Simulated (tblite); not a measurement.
# ZnBH3O (SMILES [BH2][Zn][OH]) at GFN2-xTB

What is the electronic atomisation energy of ZnBH3O at GFN2-xTB? 

The results are computed with tblite 0.8.0.

17 further runs of the same task are left out: 17 set aside as unsound or not needed.

## 1. The system as given

The species is ZnBH3O (6 atoms), meant as a singlet with charge 0. As SMILES, `[BH2][Zn][OH]`. Geometry: optimised at GFN2-xTB.

Bond lengths: B1–Zn2 2.010 Å, Zn2–O3 1.711 Å, B1–H4 1.167 Å, B1–H5 1.165 Å, O3–H6 0.951 Å. Angles: B1–Zn2–O3 151.3°, Zn2–B1–H4 120.3°, Zn2–B1–H5 124.4°, Zn2–O3–H6 153.9°, H4–B1–H5 115.3°.

## 2. Vibrational wavenumbers at GFN2-xTB

The input, geom.xyz:

```xyz
6

B     -1.092466     0.479624    -0.882817
Zn     0.420543     0.208682     0.412034
O      1.540867    -0.799642     1.222699
H     -1.554820    -0.431806    -1.446837
H     -1.569901     1.513354    -1.131229
H      2.255677    -0.970213     1.826250
```

The input, job.py:

```python
import json
import numpy as np
from tblite.interface import Calculator
from tblite.interface import symbols_to_numbers
from ase.data import atomic_masses

symbols = list(map(str, np.loadtxt("geom.xyz", skiprows=2, usecols=0, dtype=str, ndmin=1)))
numbers = np.array(symbols_to_numbers(symbols))
positions = np.loadtxt("geom.xyz", skiprows=2, usecols=(1, 2, 3), ndmin=2) / 0.529177210903

calculator = Calculator("GFN2-xTB", numbers, positions, charge=0, uhf=0)
calculator.set("verbosity", 0)
calculator.set("accuracy", 0.01)
result = calculator.singlepoint()
h = 0.005  # bohr
n = positions.size
H, D = np.zeros((n, n)), np.zeros((n, 3))
for a in range(n):
    g, d = [], []
    for sign in (1, -1):
        x = positions.ravel().copy()
        x[a] += sign * h
        calculator.update(x.reshape(-1, 3))
        y = calculator.singlepoint()
        g.append(y.get('gradient').ravel())
        d.append(y.get('dipole'))
    H[a], D[a] = (g[0] - g[1]) / (2 * h), (d[0] - d[1]) / (2 * h)
mass = np.repeat(atomic_masses[numbers], 3)
H = (H + H.T) / 2 / np.sqrt(np.outer(mass, mass))
# project out translations and rotations
com = positions - atomic_masses[numbers] @ positions / atomic_masses[numbers].sum()
T = [np.tile(v, len(numbers)) for v in np.eye(3)] + [np.cross(com, v).ravel() for v in np.eye(3)]
U, sv, _ = np.linalg.svd((np.array(T) * np.sqrt(mass)).T)
Q = U[:, (sv > 1e-3 * sv.max()).sum():]
w, V = np.linalg.eigh(Q.T @ H @ Q)
freq = np.sign(w) * np.sqrt(np.abs(w)) * 5140.487
inten = (((Q @ V).T / np.sqrt(mass)) @ D) ** 2
inten = inten.sum(axis=1) * 974.88
print(f"E = {result.get('energy'):.8f} Eh, max gradient {np.abs(result.get('gradient')).max():.2e} Eh/bohr")
print("mode   frequency/cm^-1   IR/(km/mol)")
for i, (v, s) in enumerate(zip(freq, inten), 1):
    print(f"{i:4d} {v:14.2f} {s:14.3f}")
zpe = freq[freq > 0].sum() / 2 / 219474.63
print(f"imaginary modes: {(freq < -10).sum()}, zero-point energy {zpe:.6f} Eh = {zpe * 627.5095:.4f} kcal/mol")
out = {k: np.asarray(result.get(k)).tolist() for k in ("energy", "gradient", "charges", "dipole", "orbital-energies", "orbital-occupations")}
out.update(symbols=symbols, positions=(positions * 0.529177210903).tolist(), frequencies=freq.tolist(), intensities=inten.tolist(), zpe=zpe)
json.dump(out, open("results.json", "w"))
```

Started as:

```console
$ python job.py
```

Standard output:

```text
E = -7.33539854 Eh, max gradient 1.21e-05 Eh/bohr
mode   frequency/cm^-1   IR/(km/mol)
   1          18.68          0.960
   2          61.89          3.573
   3         330.99        142.890
   4         357.81        125.066
   5         466.56         35.817
   6         514.78         94.782
   7         562.96         12.322
   8         674.38         49.212
   9        1173.88         64.334
  10        2665.92         70.698
  11        2702.80         90.428
  12        3738.07          0.816
imaginary modes: 0, zero-point energy 0.030228 Eh = 18.9686 kcal/mol
```

Wall time 0.24 s (1 thread of Intel Xeon at 2.70GHz, shared host).

## 3. The B atom: a single-point energy at GFN2-xTB

The input, geom.xyz:

```xyz
1

B      0.000000     0.000000     0.000000
```

The input, xtb_job.py:

```python
import json
import numpy as np
from ase.io import read
from tblite.ase import TBLite
from ase.units import Debye

atoms = read("geom.xyz")
start = atoms.get_positions()

atoms.calc = TBLite(
    method="GFN2-xTB",
    multiplicity=2,
    accuracy=0.1,
    spin_polarization=1.0,
)
print(f"Energy: {atoms.get_potential_energy():.6f} eV")
print(f"Dipole: {np.linalg.norm(atoms.get_dipole_moment()) / Debye:.4f} D")
for a, q in zip(atoms, atoms.get_charges()):
    print(f"{a.symbol}{a.index + 1} {q:+.4f}")
json.dump(dict(energy=atoms.get_potential_energy(), forces=atoms.get_forces().tolist(), dipole=atoms.get_dipole_moment().tolist(), charges=atoms.get_charges().tolist(),
               symbols=atoms.get_chemical_symbols(), start=start.tolist(), final=atoms.positions.tolist()), open("results.json", "w"))
```

Started as:

```console
$ python xtb_job.py
```

Standard output:

```text
------------------------------------------------------------
  cycle        total energy    energy error   density error
------------------------------------------------------------
      1    -0.9622241152727  -9.6222412E-01   2.1320072E-01
      2    -0.9622241152727  -2.2204460E-16   1.2792043E-01
      3    -0.9622241152727  -6.6613381E-16   7.6744583E-06
      4    -0.9622241152727   0.0000000E+00   5.9892109E-15
------------------------------------------------------------

 total:                                   0.001 sec
Energy: -26.183452 eV
Dipole: 0.0000 D
B1 -0.0000
```

Run time: 1.1 s. Hardware: 1 thread of Intel Xeon at 2.70GHz, shared host.

## 4. The H atom: a single-point energy at GFN2-xTB

The input, geom.xyz:

```xyz
1

H      0.000000     0.000000     0.000000
```

The input, xtb_job.py:

```python
"""GFN2-xTB single point"""
import json
import numpy as np
from tblite.interface import Calculator
from tblite.interface import symbols_to_numbers

symbols = list(map(str, np.loadtxt("geom.xyz", skiprows=2, usecols=0, dtype=str, ndmin=1)))
numbers = np.array(symbols_to_numbers(symbols))
positions = np.loadtxt("geom.xyz", skiprows=2, usecols=(1, 2, 3), ndmin=2) / 0.5291772

calculator = Calculator("GFN2-xTB", numbers, positions, charge=0, uhf=1)
calculator.set("accuracy", 0.1)
calculator.add("spin-polarization", 1.0)
res = calculator.singlepoint()

print(f"Energy: {res.get('energy') * 27.211386:.8f} eV")
eps = np.atleast_2d(res.get("orbital-energies")) * 27.211386
occ = np.atleast_2d(res.get("orbital-occupations"))
filled = occ.sum(axis=0) if eps.shape[0] == 1 else occ[0]
homo = np.nonzero(filled > 0.5)[0].max()
print("  MO   occupation   energy/eV")
for i in range(max(0, homo - 4), min(eps.shape[1], homo + 5)):
    print(f"{i + 1:4d} {filled[i]:10.4f} {eps[0, i]:12.4f}")
mu = res.get("dipole") * 2.541746
print(f"|mu|: {np.linalg.norm(mu):.4f} D, components " + " ".join(f"{c:.4f}" for c in mu))
q = res.get("charges")
print("Charges:", " ".join(f"{s}{i + 1}={c:+.4f}" for i, (s, c) in enumerate(zip(symbols, q))))
out = {k: np.asarray(res.get(k)).tolist() for k in ("energy", "gradient", "charges", "dipole", "orbital-energies", "orbital-occupations")}
out.update(symbols=symbols, positions=(positions * 0.529177210903).tolist())
json.dump(out, open("results.json", "w"))
```

Run the same way, it converges to -0.42930 Eh (log not shown).

## 5. The O atom: the energy at GFN2-xTB

The input, geom.xyz:

```xyz
1

O      0.000000     0.000000     0.000000
```

The input, job.py:

```python
import json
import numpy as np
from ase.io import read
from tblite.ase import TBLite
from ase.units import Hartree
from ase.units import Debye

atoms = read("geom.xyz")
start = atoms.get_positions()

atoms.calc = TBLite(
    method="GFN2-xTB",
    charge=0,
    multiplicity=3,
    accuracy=0.1,
    spin_polarization=1.0,
    verbosity=0,
)
print(f"E: {atoms.get_potential_energy() / Hartree:.6f} Eh")
print(f"Dipole: {np.linalg.norm(atoms.get_dipole_moment()) / Debye:.4f} D")
for a, q in zip(atoms, atoms.get_charges()):
    print(f"{a.symbol}{a.index + 1} {q:+.4f}")
json.dump(dict(energy=atoms.get_potential_energy(), forces=atoms.get_forces().tolist(), dipole=atoms.get_dipole_moment().tolist(), charges=atoms.get_charges().tolist(),
               symbols=atoms.get_chemical_symbols(), start=start.tolist(), final=atoms.positions.tolist()), open("results.json", "w"))
```

Run the same way, it converges to -3.82331 Eh (log not shown).

## 6. The Zn atom: a single-point energy at GFN2-xTB

The input, run.py:

```python
"""GFN2-xTB single point"""
import json
import numpy as np
from tblite.interface import Calculator

symbols = ["Zn"]
numbers = np.array([30])
positions = np.array([  # bohr
    [0.000000, 0.000000, 0.000000],
])

calc = Calculator("GFN2-xTB", numbers, positions, charge=0, uhf=0)
calc.set("verbosity", 0)
calc.set("accuracy", 0.1)
result = calc.singlepoint()

print(f"total energy: {result.get('energy') * 627.5095:.8f} kcal/mol")
eps = np.atleast_2d(result.get("orbital-energies")) * 27.211386
occ = np.atleast_2d(result.get("orbital-occupations"))
filled = occ.sum(axis=0) if eps.shape[0] == 1 else occ[0]
homo = np.nonzero(filled > 0.5)[0].max()
print(f"HOMO {eps[0, homo]:.4f} eV")
if homo + 1 < eps.shape[1]:
    print(f"LUMO {eps[0, homo + 1]:.4f} eV, gap {eps[0, homo + 1] - eps[0, homo]:.4f} eV")
mu = result.get("dipole") * 2.541746
print(f"dipole: {np.linalg.norm(mu):.4f} D, components " + " ".join(f"{c:.4f}" for c in mu))
q = result.get("charges")
print("Charges:", " ".join(f"{s}{i + 1}={c:+.4f}" for i, (s, c) in enumerate(zip(symbols, q))))
out = {k: np.asarray(result.get(k)).tolist() for k in ("energy", "gradient", "charges", "dipole", "orbital-energies", "orbital-occupations")}
out.update(symbols=symbols, positions=(positions * 0.529177210903).tolist())
json.dump(out, open("results.json", "w"))
```

Started as:

```console
$ python run.py
```

Standard output:

```text
total energy: -331.02469139 kcal/mol
HOMO -7.1773 eV
LUMO -0.9919 eV, gap 6.1854 eV
dipole: 0.0000 D, components 0.0000 0.0000 0.0000
Charges: Zn1=+0.0000
```

Run time: 0.21 s. Hardware: 1 thread of Intel Xeon at 2.70GHz, shared host.

## 7. Outcome

At GFN2-xTB:

```
                                     quantity        value
                       molecule: total energy  -7.33540 Eh
                      molecule: dipole moment       1.85 D
                        molecule: HOMO energy    -10.53 eV
                        molecule: LUMO energy     -8.31 eV
                      molecule: HOMO–LUMO gap      2.21 eV
           molecule: largest force on an atom   0.001 eV/Å
         molecule: lowest harmonic wavenumber      19 cm⁻¹
        molecule: highest harmonic wavenumber    3738 cm⁻¹
                  molecule: zero-point energy  79.4 kJ/mol
                         B atom: total energy  -0.96222 Eh
                        B atom: dipole moment       0.00 D
             B atom: largest force on an atom   0.000 eV/Å
                         H atom: total energy  -0.42930 Eh
                        H atom: dipole moment       0.00 D
H atom: HOMO energy (as the program lists it)    -12.66 eV
             H atom: largest force on an atom   0.000 eV/Å
                         O atom: total energy  -3.82331 Eh
                        O atom: dipole moment       0.00 D
             O atom: largest force on an atom   0.000 eV/Å
                        Zn atom: total energy  -0.52752 Eh
                       Zn atom: dipole moment       0.00 D
                         Zn atom: HOMO energy     -7.18 eV
                         Zn atom: LUMO energy     -0.99 eV
                       Zn atom: HOMO–LUMO gap      6.19 eV
            Zn atom: largest force on an atom   0.000 eV/Å
                electronic atomisation energy    19.986 eV
```

Taking the molecule apart into free atoms costs 19.99 eV (1928 kJ/mol), before zero-point energy and without spin-orbit coupling. Tight-binding and semi-empirical models aren't fitted to free atoms, so this value can be far from the true one. All 12 modes (molecule) are real, though the softest (19 cm⁻¹) is within numerical noise. Mulliken charges (molecule) run from -0.62 on O3 to +0.27 on H6.
